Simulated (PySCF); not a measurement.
# [Dy(C4H4)2]−: forces at shaken geometries

Aim: move all atoms of relaxed [Dy(C4H4)2]− at random and read energies and forces. It is a constructed species; whether it can be made isn't addressed.

The runs use PySCF 2.14.0; r2SCAN, Dy lcecp-1-SVP with ECP55, C def2-SVP, H def2-SVP; scalar-relativistic core potentials, no spin–orbit coupling.

3 further runs of the same task are left out: 2 for a known fault of the program, 1 that didn't finish.

### 1 The starting structure

17 atoms, charge -1, spin multiplicity 1.

Bond lengths: Dy1–C2 2.579 Å, Dy1–C3 2.498 Å, Dy1–C4 2.501 Å, Dy1–C5 2.592 Å, Dy1–C10 2.499 Å, Dy1–C11 2.598 Å, Dy1–C12 2.583 Å, Dy1–C13 2.496 Å, C2–C3 1.474 Å, C2–C5 1.437 Å, C2–H6 1.098 Å, C3–C4 1.491 Å, C3–H7 1.097 Å, C4–C5 1.458 Å, C4–H8 1.094 Å, C5–H9 1.098 Å, C10–C11 1.459 Å, C10–C13 1.492 Å and more. Angles: C2–Dy1–C3 33.7°, C2–Dy1–C4 47.9°, C2–Dy1–C5 32.3°, C2–Dy1–C10 120.1°, C2–Dy1–C11 125.6°, C2–Dy1–C12 156.9°, C2–Dy1–C13 149.7°, C3–Dy1–C4 34.7°, C3–Dy1–C5 48.2°, C3–Dy1–C10 153.2°, C3–Dy1–C11 142.2°, C3–Dy1–C12 150.9°, C3–Dy1–C13 169.5°, C4–Dy1–C5 33.2°, C4–Dy1–C10 132.5°, C4–Dy1–C11 108.2°, C4–Dy1–C12 121.1°, C4–Dy1–C13 154.0° and more.

Geometry (Å):

```xyz
17
C8H8Dy
Dy   -0.0105    0.7325   -0.0066
C     1.0139    0.2509    2.3101
C    -0.2535    0.9879    2.4662
C    -0.9739   -0.2579    2.0780
C     0.3056   -0.9448    1.9448
H     2.0748    0.5240    2.3859
H    -0.5375    1.7615    3.1900
H    -1.9855   -0.6150    2.2948
H     0.6076   -1.9185    1.5382
C     0.9884   -0.2921   -2.0552
C    -0.2828   -0.9959   -1.9273
C    -1.0036    0.1807   -2.3269
C     0.2539    0.9349   -2.4804
H     2.0067   -0.6398   -2.2580
H    -0.5765   -1.9679   -1.5097
H    -2.0678    0.4342   -2.4234
H     0.5364    1.6932   -3.2206
```

Formal oxidation states: Dy +3. Each metal's 9 4f electrons lie in its core potential, so multiplicities, spins and levels count the valence alone. An earlier session relaxed this geometry at r2SCAN, Dy lcecp-1-SVP with ECP55, C def2-SVP, H def2-SVP (singlet, point group C1).

Its energy there is -346.212946 Eh.

### 2 Atoms moved at random, σ = 0.06 Å

The input, run.py (the lines that set the calculation):

```python
mol = gto.M(atom='''
Dy    -0.07318     0.70345     0.11172
C      0.98517     0.20235     2.21759
C     -0.20267     1.08262     2.29828
C     -0.91336    -0.32792     2.12480
C      0.30819    -0.85799     2.03266
H      2.18128     0.55340     2.48117
H     -0.51172     1.76739     3.08464
H     -1.95266    -0.59053     2.31535
H      0.49798    -1.94564     1.45745
C      0.99359    -0.31271    -2.03767
C     -0.23283    -1.00554    -1.92393
C     -1.05876     0.22044    -2.33175
C      0.24082     0.94747    -2.51064
H      2.03449    -0.61819    -2.29087
H     -0.55980    -2.02524    -1.48459
H     -2.13485     0.37683    -2.35587
H      0.49410     1.69767    -3.18833''',
    basis={'Dy': 'lcecp-1-SVP', 'C': 'def2-SVP', 'H': 'def2-SVP'},
    ecp={'Dy': 'lcecp-1-SVP'},
    charge=-1, spin=0)
mf = dft.RKS(mol, xc='R2SCAN')
mf.grids.atom_grid = (50, 194)  # f atoms: unpruned, at least (60, 302)
mf = mf.density_fit()  # fitting sets: Dy AutoAux, C def2-universal-JKFIT, H def2-universal-JKFIT
mf.conv_tol = 1e-08; mf.max_cycle = 55
mf.kernel(dm0)  # dm0: the density of the relaxed state
```

Launch:

```sh
> OMP_NUM_THREADS=4 python run.py
```

### 3 Atoms moved at random, σ = 0.03 Å

The input, run.py (the lines that set the calculation):

```python
mol = gto.M(atom='''
Dy    -0.03852     0.73651     0.04014
C      1.06562     0.21816     2.30010
C     -0.30737     0.92429     2.45248
C     -0.96598    -0.23450     2.09270
C      0.32210    -0.94252     1.97478
H      2.04663     0.55543     2.37770
H     -0.53076     1.73879     3.26797
H     -1.95932    -0.61902     2.28223
H      0.61255    -1.89011     1.50110
C      0.97074    -0.27432    -2.07630
C     -0.25063    -1.02940    -1.91524
C     -1.02572     0.22504    -2.34739
C      0.26768     0.90517    -2.46378
H      1.98546    -0.62589    -2.29122
H     -0.54210    -1.99861    -1.56399
H     -2.05480     0.46725    -2.45325
H      0.50021     1.71159    -3.17804''',
    basis={'Dy': 'lcecp-1-SVP', 'C': 'def2-SVP', 'H': 'def2-SVP'},
    ecp={'Dy': 'lcecp-1-SVP'},
    charge=-1, spin=0)
mf = dft.RKS(mol, xc='R2SCAN')
mf.grids.atom_grid = (50, 194)  # f atoms: unpruned, at least (60, 302)
mf = mf.density_fit()  # fitting sets: Dy AutoAux, C def2-universal-JKFIT, H def2-universal-JKFIT
mf.conv_tol = 1e-08; mf.max_cycle = 55
mf.kernel(dm0)  # dm0: the density of the relaxed state
```

### 4 Atoms moved at random, σ = 0.15 Å

The input, run.py (the lines that set the calculation):

```python
mol = gto.M(atom='''
Dy    -0.05667     0.75851    -0.14267
C      0.96521     0.12755     2.40963
C     -0.33974     1.01014     2.60261
C     -0.89262    -0.26795     2.02095
C      0.35399    -0.58172     1.92790
H      2.08864     0.69720     2.27382
H     -0.48844     1.89228     2.98774
H     -1.84538    -0.68041     2.33494
H      0.60238    -1.93869     1.25652
C      1.12103    -0.44768    -1.91209
C     -0.44349    -1.00148    -1.79484
C     -1.01498     0.21558    -2.09325
C      0.40864     0.88063    -2.48069
H      2.15796    -0.74771    -2.33455
H     -0.93327    -2.06656    -1.56194
H     -2.11782     0.40012    -2.31785
H      0.53035     1.61804    -3.17622''',
    basis={'Dy': 'lcecp-1-SVP', 'C': 'def2-SVP', 'H': 'def2-SVP'},
    ecp={'Dy': 'lcecp-1-SVP'},
    charge=-1, spin=0)
mf = dft.RKS(mol, xc='R2SCAN')
mf.grids.atom_grid = (50, 194)  # f atoms: unpruned, at least (60, 302)
mf = mf.density_fit()  # fitting sets: Dy AutoAux, C def2-universal-JKFIT, H def2-universal-JKFIT
mf.conv_tol = 1e-08; mf.max_cycle = 55
mf.kernel(dm0)  # dm0: the density of the relaxed state
```

Q: Predict the outcome of this session. Wanted: for each run, σ; energy rise; harmonic estimate −½ F·u; largest force component.

The runs gave:

| σ (Å) | energy rise (eV) | harmonic estimate −½ F·u (eV) | largest force component (eV/Å) |
| --- | --- | --- | --- |
| 0.06 | 2.586 | 2.644 | 12.54 |
| 0.03 | 0.751 | 0.755 | 4.75 |
| 0.15 | 11.707 | 12.103 | 36.63 |

Every displacement raises the energy. For a harmonic well the rise equals −½ F·u; the two differ by at most 3 % here (a move with σ = 0.15 Å), from anharmonicity, the grid and the small forces left at the relaxed point. The bases are small and lack diffuse functions. Spin–orbit coupling is left out.

Cost: 4 timed runs behind this (inputs of 17 atoms) took 18 s to 12 min of wall time each, on 4 threads of Arm Neoverse V2. The hosts were shared, so the times are rough.
